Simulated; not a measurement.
# K: what a guessed cell relaxes into, part 2 of 3

The task: take a trial cell of K to zero force and stress, then test the end with a random kick.

DFT PBE, scalar-relativistic, plane waves, PAW. The steps go on from the part before.

**4. Full relaxation**

The end of the coarse run is the new start.

The input, input.yaml:

```yaml
crystal:
  lattice:
    - [7.3867770282, -3.267e-07, 0.0]
    - [-3.6933882312, 6.3971367218, 0.0]
    - [0.0, 0.0, 23.8]
  atoms:
    - { symbol: K, position: [0.3333333333, 0.6666666667, 0.2941176471] }
    - { symbol: K, position: [0.6666666667, 0.3333333333, 0.2941176471] }
  periodic: [true, true, false]
basis:
  ecutwfc: 420
kpoints:
  mp_grid: { grid: [12, 12, 1] }
hamiltonian:
  xc: pbe
scf:
  occupations: { method: gaussian, width: 0.1 }
output:
  forces: true
  stress: true
  eigenvalues: true
relax:
  adjacent_minimum: "off"
  f_tol: 0.01
  max_steps: 80
  cell: { stress_2d_tol: 0.02 }
```

Started as:

```
$ dft run input.yaml --threads 1 --pin off --max-ram 2048MiB --backend cpu --events-out ev --progress --plain --runs-dir out
```

Standard output (excerpt; [...] marks lines left out):

```text
Warning: RAYON_NUM_THREADS=1 ignored (pool sized by the plan → 1); use --threads N
[...]
Pseudopotentials: kind: paw
Pseudopotential: K, paw, valence charge 9, recommended cutoff 420 eV (normal), K.paw
Functional definition: PBE
[...]
Crystal: 2 atoms, lattice volume = 1124.650 Å³
Basis set: ecut = 420 eV, 22075 PW (Γ), exchange–correlation on 100×100×320 points (8 copies of the dense FFT grid, shifted against one another)
[...]
--- Relaxed structure (1 steps of the walk, 1 accepted, 1 SCFs on fresh bases) ---
  F+E_penalty+E_count = -3074.77162806 eV   max|allowed force component| = 3.701e-17 eV/Å   (the final SCF, on the basis selected at the relaxed cell)
  cell:  # Å, volume = 1124.6505 Å³
    - [7.386777028163904, -3.266823911992817e-7, 0.0]
    - [-3.6933882311667023, 6.397136721822456, 0.0]
    - [0.0, 0.0, 23.8]
  atoms:
    - { symbol: K, position: [0.3333333333333333, 0.6666666666666667, 0.29411764710000005] }
    - { symbol: K, position: [0.6666666666666666, 0.33333333333333337, 0.29411764710000005] }
```

It took 37 s on 1 thread of Arm Neoverse V2, shared host; peak memory 0.89 GiB.

Step by step:

```
step  energy from step 1 (eV/cell)  largest force component (eV/Å)  area (Å²)
   1                        0.0000                          0.0000     47.254
   2                        0.0000                          0.0000     47.254
```

Step 1 is the start. The plane-wave basis is chosen anew at step 2, where the geometry repeats and the energy can jump.

```csv
,before,after
a (Å),7.387,7.387
b (Å),7.387,7.387
γ (°),120.0,120.0
area (Å²/atom),23.63,23.63
thickness between outermost nuclei (Å),0.00,0.00
shortest distance (Å),4.265,4.265
layer group,p6/mmm (No. 80),p6/mmm (No. 80)
```

**5. Changing settings: occupations.method tetrahedron_uncorrected, width left out**

Changes to input.yaml since step 4:

```diff
@@ -16,7 +16,7 @@
 scf:
-  occupations: { method: gaussian, width: 0.1 }
+  occupations: { method: tetrahedron_uncorrected }
 output:
   forces: true
+  eigenvalues: true
   stress: true
-  eigenvalues: true
 relax:
```

Started as:

```
$ dft run input.yaml --threads 1 --pin off --max-ram 2048MiB --backend cpu --events-out ev --progress --plain --runs-dir out
```

Standard output (excerpt; [...] marks lines left out):

```text
Warning: relax: with tetrahedron occupations the Hellmann–Feynman forces and the energy need not agree along the walk (scf.occupations.method in the input reference, under Limitations); prefer a smearing scheme for the relaxation and re-run the relaxed geometry with tetrahedron [...]
Warning: RAYON_NUM_THREADS=1 ignored (pool sized by the plan → 1); use --threads N
[...]
Pseudopotentials: kind: paw
Pseudopotential: K, paw, valence charge 9, recommended cutoff 420 eV (normal), K.paw
Functional definition: PBE
[...]
Crystal: 2 atoms, lattice volume = 1124.650 Å³
[...]
  ° read free of the cell's end (the report's vacuum.weakly_bound_levels)
--- Relaxed structure (1 steps of the walk, 1 accepted, 1 SCFs on fresh bases) ---
  F+E_penalty+E_count = -3074.76964913 eV   max|allowed force component| = 3.701e-17 eV/Å   (the final SCF, on the basis selected at the relaxed cell)
  cell:  # Å, volume = 1124.6505 Å³
    - [7.386777028163904, -3.266823911992817e-7, 0.0]
    - [-3.6933882311667023, 6.397136721822456, 0.0]
    - [0.0, 0.0, 23.8]
  atoms:
    - { symbol: K, position: [0.3333333333333333, 0.6666666666666667, 0.29411764710000005] }
    - { symbol: K, position: [0.6666666666666666, 0.33333333333333337, 0.29411764710000005] }
```

Wall time 28 s (1 thread of Arm Neoverse V2, shared host); peak memory 0.87 GiB.

| run | ending | energy change | gap (eV) | force (eV/Å) | cycles | time |
| --- | --- | --- | --- | --- | --- | --- |
| step 4 | converged | 0 | 0.00 | 0.00 | - | 37 s |
| variant | converged | +0.2 meV/atom (σ→0) | 0.00 | 0.00 | 11 | 28 s |

Changing the smearing hardly moves the energy: +0.2 meV/atom.

**6. Reference for the kick test**

The input, input.yaml:

```yaml
crystal:
  lattice:
    - [14.7735540563, -6.534e-07, 0.0]
    - [-3.6933882312, 6.3971367218, 0.0]
    - [0.0, 0.0, 23.8]
  atoms:
    - { symbol: K, position: [0.1666666667, 0.6666666667, 0.2941176471] }
    - { symbol: K, position: [0.6666666667, 0.6666666667, 0.2941176471] }
    - { symbol: K, position: [0.3333333333, 0.3333333333, 0.2941176471] }
    - { symbol: K, position: [0.8333333333, 0.3333333333, 0.2941176471] }
  periodic: [true, true, false]
basis:
  ecutwfc: 420
kpoints:
  mp_grid: { grid: [4, 4, 1] }
hamiltonian:
  xc: pbe
scf:
  occupations: { method: gaussian, width: 0.2 }
  lower_state_search: "off"
output:
  forces: true
  stress: true
  eigenvalues: true
```

Started as:

```
$ dft run input.yaml --threads 1 --pin off --max-ram 2048MiB --backend cpu --events-out ev --progress --plain --runs-dir out
```

Standard output (excerpt; [...] marks lines left out):

```text
Warning: RAYON_NUM_THREADS=1 ignored (pool sized by the plan → 1); use --threads N
[...]
Pseudopotentials: kind: paw
Pseudopotential: K, paw, valence charge 9, recommended cutoff 420 eV (normal), K.paw
Functional definition: PBE
[...]
Crystal: 4 atoms, lattice volume = 2249.301 Å³
Basis set: ecut = 420 eV, 44045 PW (Γ), exchange–correlation on 200×100×320 points (8 copies of the dense FFT grid, shifted against one another)
[...]
  atom   2  K      0.00157710     0.00091054     0.00000000
  atom   3  K     -0.00157710    -0.00091054    -0.00000000
  atom   4  K     -0.00157710    -0.00091054    -0.00000000
[...]
--- 2D stress c σ (N/m, compression-positive) ---
       -0.000017      -0.002358       0.000000
       -0.002358       0.002705       0.000000
        0.000000       0.000000       0.000000
  P = ½ c Tr σ = 0.0013 N/m
--- Band table (eV; the first three rows and the last of 9) ---
[... band rows left out ...]
[...]
  ° read free of the cell's end (the report's vacuum.weakly_bound_levels)
```

It took 34 s on 1 thread of Arm Neoverse V2, shared host; peak memory 1.4 GiB.

The cell holds 4 atoms, 2 times the relaxed one.

[end of part 2 of 3]
